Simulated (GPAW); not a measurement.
# SiTe (Pm-3m) in GPAW: convergence with density grid spacing (A)

Aim: find how far density grid spacing (A) must go before the results for SiTe settle, at LDA. This setting moves, with any that are tied to it; all else stays.

Everything below comes from runs of GPAW 26.7.0. Logs are shortened: lines on timing, memory, paths and dates and some standing lists are left out, and cuts for length are marked. The log counts tension as positive stress, the text compression.

## Step 1: The structure

Symmetry: Pm-3m, No. 221, cubic system. The conventional cell has a = 3.768 Å, b = 3.768 Å, c = 3.768 Å, α = 90.00°, β = 90.00°, γ = 90.00°. Si (site symmetry m-3m) is surrounded by 8 Te at 3.26 Å. Around Te (site symmetry m-3m) lie 8 Si at 3.26 Å.

The cell was built by a generator and needn't be a form met in nature.

## Step 2: With density grid spacing (A) 0.24

Contents of run.py:

```python
from ase import Atoms
from ase.dft.bandgap import bandgap
from ase.io import write
from ase.units import GPa
from gpaw import GPAW, PW

atoms = Atoms(['Si', 'Te'],
              cell=[[3.7679526, 0.0, 0.0],
                    [0.0, 3.7679526, 0.0],
                    [0.0, 0.0, 3.7679526]],
              scaled_positions=[[0.0, 0.0, 0.0],
                                [0.5, 0.5, 0.5]],
              pbc=True)

calc = GPAW(mode=PW(600),
            h=0.24,
            xc='LDA',
            kpts={'size': (7, 7, 7), 'gamma': True},
            occupations={'name': 'fermi-dirac', 'width': 0.05},
            nbands=13,
            convergence={'density': 1e-05, 'energy': 1e-05},
            maxiter=100,
            txt='gpaw.txt')
atoms.calc = calc
energy = atoms.get_potential_energy()
forces = atoms.get_forces()
stress = atoms.get_stress()
calc.write('gs.gpw')
write('result.traj', atoms)
print(f'Energy: {energy:.6f} eV')
print('Forces (eV/A):')
print(forces.round(4))
print('Stress (GPa):', (stress / GPa).round(3))
print('Fermi level:', round(calc.get_fermi_level(), 4), 'eV')
print(f'Gap: {bandgap(calc)[0]:.4f} eV, direct: {bandgap(calc, direct=True)[0]:.4f} eV')
```

Potentials or basis: the program's PAW data sets (release 1.2.1) made for this functional, pw.

Run with:

```bash
> OMP_NUM_THREADS=1 python run.py
```

It took 4.9 s on 1 thread of Arm Neoverse V1, shared host; peak memory 0.14 GiB.

Results:

```
Free energy            : -8.5011 eV
Pressure               : -10.1 GPa
Band gap on the k mesh : none (metal or under the smearing width)
```

## Step 3: With density grid spacing (A) 0.2

run.py: that of step 2 with these lines changed.

```diff
@@ -15,3 +15,3 @@
 calc = GPAW(mode=PW(600),
-            h=0.24,
+            h=0.2,
             xc='LDA',
```

Potentials or basis: the program's PAW data sets (release 1.2.1) made for this functional, pw.

Run with:

```bash
> OMP_NUM_THREADS=1 python run.py
```

Run time: 5.9 s. Hardware: 1 thread of Arm Neoverse V1, shared host; peak memory 0.14 GiB.

What came out:

```yaml
Free_energy: -8.5012 eV
Pressure: -10.1 GPa
Band_gap_on_the_k_mesh: none (metal or under the smearing width)
```

## Step 4: With density grid spacing (A) 0.17

run.py: that of step 3 with these lines changed.

```diff
@@ -15,3 +15,3 @@
 calc = GPAW(mode=PW(600),
-            h=0.2,
+            h=0.17,
             xc='LDA',
```

Run with:

```bash
> OMP_NUM_THREADS=1 python run.py
```

Run time: 9.1 s. Hardware: 1 thread of Arm Neoverse V1, shared host; peak memory 0.15 GiB.

What came out:

| Item | Value |
| --- | --- |
| Free energy | -8.5011 eV |
| Pressure | -10.1 GPa |
| Band gap on the k mesh | none (metal or under the smearing width) |

## Step 5: With density grid spacing (A) 0.15

run.py: that of step 4 with these lines changed.

```diff
@@ -15,3 +15,3 @@
 calc = GPAW(mode=PW(600),
-            h=0.17,
+            h=0.15,
             xc='LDA',
```

Run with:

```bash
> OMP_NUM_THREADS=1 python run.py
```

Run time: 12 s. Hardware: 1 thread of Arm Neoverse V1, shared host; peak memory 0.15 GiB.

It converged, with:

```yaml
Free_energy: -8.5011 eV
Pressure: -10.1 GPa
Band_gap_on_the_k_mesh: none (metal or under the smearing width)
```

## Step 6: With density grid spacing (A) 0.13

run.py: that of step 5 with these lines changed.

```diff
@@ -15,3 +15,3 @@
 calc = GPAW(mode=PW(600),
-            h=0.15,
+            h=0.13,
             xc='LDA',
```

Potentials or basis: the program's PAW data sets (release 1.2.1) made for this functional, pw.

Run with:

```bash
> OMP_NUM_THREADS=1 python run.py
```

Run time: 15 s. Hardware: 1 thread of Arm Neoverse V1, shared host; peak memory 0.16 GiB.

The run converged. Its results:

| Quantity | Value |
| --- | --- |
| Free energy | -8.5011 eV |
| Pressure | -10.1 GPa |
| Band gap on the k mesh | none (metal or under the smearing width) |

## Step 7: With density grid spacing (A) 0.11

run.py: that of step 6 with these lines changed.

```diff
@@ -15,3 +15,3 @@
 calc = GPAW(mode=PW(600),
-            h=0.13,
+            h=0.11,
             xc='LDA',
```

Run with:

```bash
> OMP_NUM_THREADS=1 python run.py
```

It took 23 s on 1 thread of Arm Neoverse V1, shared host; peak memory 0.17 GiB.

It converged, with:

| Property | Result |
| --- | --- |
| Free energy | -8.5011 eV |
| Pressure | -10.1 GPa |
| Band gap on the k mesh | none (metal or under the smearing width) |

## Step 8: With density grid spacing (A) 0.09

run.py: that of step 7 with these lines changed.

```diff
@@ -15,3 +15,3 @@
 calc = GPAW(mode=PW(600),
-            h=0.11,
+            h=0.09,
             xc='LDA',
```

Potentials or basis: the program's PAW data sets (release 1.2.1) made for this functional, pw.

Run with:

```bash
> OMP_NUM_THREADS=1 python run.py
```

gpaw.txt:

```text
__  _  _
 | _ |_)|_||  |
 |__||  | ||/\| - 26.7.0

Input parameters:
  mode=PW(ecut=600.0),
  convergence={'density': 1e-05, 'energy': 1e-05},
  h=0.09,
  kpts=MonkhorstPack(size=(7, 7, 7), gamma=True),
  maxiter=100,
  nbands=13,
  occupations=Occupations(name='fermi-dirac', width=0.05),
  xc=XC(name='LDA')

Diagonalizing LCAO Hamiltonian
Converting LCAO to pw mode
   .--------.
  /|        |
 * |        |
 | |        |
 | |   Te   |
 | .--------.
 |/        /
 Si-------*

Atoms  # Å, Bohr magnetons
|   | symbol |        x |        y |        z |    initial magnetic moments |
|---|--------|----------|----------|----------|-----------------------------|
| 0 |     Si | 0.000000 | 0.000000 | 0.000000 | ( 0.0000,  0.0000,  0.0000) |
| 1 |     Te | 1.883976 | 1.883976 | 1.883976 | ( 0.0000,  0.0000,  0.0000) |

Unit cell  # Å
| periodic |        x |        y |        z |  lengths |    angles |
|----------|----------|----------|----------|----------|-----------|
|      yes | 3.767953 | 0.000000 | 0.000000 | 3.767953 | 90.000000 |
|      yes | 0.000000 | 3.767953 | 0.000000 | 3.767953 | 90.000000 |
|      yes | 0.000000 | 0.000000 | 3.767953 | 3.767953 | 90.000000 |

Number of symmetries: 48
Symmetry operations  # r_c * U_cc + t_c -> r_c
|    | kind |            matrix            |
|----|------|------------------------------|
|  0 |  E   |  1, 0, 0,  0, 1, 0,  0, 0, 1 |
|  1 |  σ   |  1, 0, 0,  0, 1, 0,  0, 0,-1 |
|  2 |  σ   |  1, 0, 0,  0, 0, 1,  0, 1, 0 |
|  3 |  C4  |  1, 0, 0,  0, 0, 1,  0,-1, 0 |
|  4 |  C4  |  1, 0, 0,  0, 0,-1,  0, 1, 0 |
|  5 |  σ   |  1, 0, 0,  0, 0,-1,  0,-1, 0 |
|  6 |  σ   |  1, 0, 0,  0,-1, 0,  0, 0, 1 |
|  7 |  C2  |  1, 0, 0,  0,-1, 0,  0, 0,-1 |
|  8 |  σ   |  0, 1, 0,  1, 0, 0,  0, 0, 1 |
|  9 |  C2  |  0, 1, 0,  1, 0, 0,  0, 0,-1 |
| 10 |  C3  |  0, 1, 0,  0, 0, 1,  1, 0, 0 |
| 11 |  S6  |  0, 1, 0,  0, 0, 1, -1, 0, 0 |
| 12 |  S6  |  0, 1, 0,  0, 0,-1,  1, 0, 0 |
| 13 |  C3  |  0, 1, 0,  0, 0,-1, -1, 0, 0 |
| 14 |  C4  |  0, 1, 0, -1, 0, 0,  0, 0, 1 |
| 15 |  S4  |  0, 1, 0, -1, 0, 0,  0, 0,-1 |
[... 133 lines left out ...]
  niter=2

density mixing:
  MSR1-Mixer
  Pratt-step length: 0.05
  Maximum mixing coefficient: 0.75
  Old densities: 10
  SVD Regularization: 0.005
  Good broyden scale: 1.0
  Trust region scale: 1.0
  Backstep threshold: 4.0
  History deletion threshold: 6.0
  Fourier metric: weight=20.0, sigma=0.015

occupation numbers:
  Fermi-Dirac:
    width: 0.0500  # eV

poisson solver:
  ecut: 4800.0  # eV

xc functional:
  name: None

convergence criteria:
- Maximum integral of absolute [dens]ity change: 1e-05 electrons / valence electron
- Maximum [total energy] change in last 3 cyles: 1e-05 eV / valence electron
- Maximum integral of absolute [eigenst]ate change: 4e-08 eV^2 / valence electron
maximum number of iterations: 100

SCF iterations
|iter     | |      energy | eigst |  dens |
|---------|-|-------------|-------|-------|
|iter:   1| |   -8.525355 | -0.37 |       |
|iter:   2| |   -8.523719 | -2.68 | -1.33 |
|iter:   3| |   -8.497960 | -3.00 | -1.35 |
|iter:   4| |   -8.496334 | -3.95 | -1.99 |
|iter:   5| |   -8.496041 | -5.09 | -2.35 |
|iter:   6| |   -8.496088 | -5.80 | -2.78 |
|iter:   7| |   -8.496088c| -7.19 | -3.99 |
|iter:   8| |   -8.496088c| -8.20c| -4.37 |
|iter:   9| |   -8.496088c| -8.83c| -5.44c|

Converged in 9 steps
Energy contributions relative to reference atoms: (reference = -192496.209326)

Energy contributions:
  Kinetic:          -4.618025
  Coulomb:           2.552165
  Zero:              0.101631
  External:          0.000000
  Xc:               -6.526798
  Entropy:          -0.010122
  Spinorbit:         0.000000
  ----------------------------
  Free energy:      -8.501149
  Extrapolated:     -8.496088

dipole moment: (-8.342732, -8.342732, -8.342732)  # |e|*Ang

Fermi level: 5.451
Eigenvalues  # (at kpt = [0.000, 0.000, 0.000])
| band index |      eig [eV] | occ [0-2] |
|------------|---------------|-----------|
|          0 |        -7.085 |     2.000 |
|          1 |         0.208 |     2.000 |
|          2 |         3.809 |     2.000 |
|          3 |         3.809 |     2.000 |
|          4 |         3.809 |     2.000 |
|          5 |         8.941 |     0.000 |
|          6 |         8.941 |     0.000 |
|          7 |        10.131 |     0.000 |
|          8 |        10.131 |     0.000 |
|          9 |        10.131 |     0.000 |
|         10 |        15.870 |     0.000 |
|         11 |        15.870 |     0.000 |
|         12 |        17.137 |     0.000 |

No gap
No difference between direct/indirect transitions

Forces  # eV/Ang
|        x |        y |        z |
|----------|----------|----------|
| -0.00000 | -0.00000 | -0.00000 |  # Si   0
|  0.00000 |  0.00000 |  0.00000 |  # Te   1

Stress tensor  # eV/Ang^3
|        x |        y |        z |
|----------|----------|----------|
| 0.062763 | 0.000000 | 0.000000 |
| 0.000000 | 0.062763 | 0.000000 |
| 0.000000 | 0.000000 | 0.062763 |

# Writing to gs.gpw (mode='')
```

stdout:

```text
Energy: -8.496088 eV
Forces (eV/A):
[[-0. -0. -0.]
 [ 0.  0.  0.]]
Stress (GPa): [10.056 10.056 10.056  0.     0.     0.   ]
Fermi level: 5.4513 eV
Gap: 0.0000 eV, direct: 0.0000 eV
```

Wall time 34 s (1 thread of Arm Neoverse V1, shared host); peak memory 0.21 GiB.

Results:

| Quantity | Value |
| --- | --- |
| Free energy | -8.5011 eV |
| Pressure | -10.1 GPa |
| Band gap on the k mesh | none (metal or under the smearing width) |

## Step 9: The series at a glance

```csv
density grid spacing (A),"energy less the tightest run, at zero smearing (meV/atom)",SCF cycles,CPU time (s),peak memory (GiB)
0.24,0.04,9,4.9,0.14
0.2,0.00,9,5.9,0.14
0.17,0.00,9,9.1,0.15
0.15,0.00,9,12,0.15
0.13,0.00,9,15,0.16
0.11,0.00,9,23,0.17
0.09,0.00,9,34,0.21
```

Against the tightest run, the energy stays within 1 meV/atom from 0.24 on. The tightest run that finished is the yardstick and may itself not be fully converged.
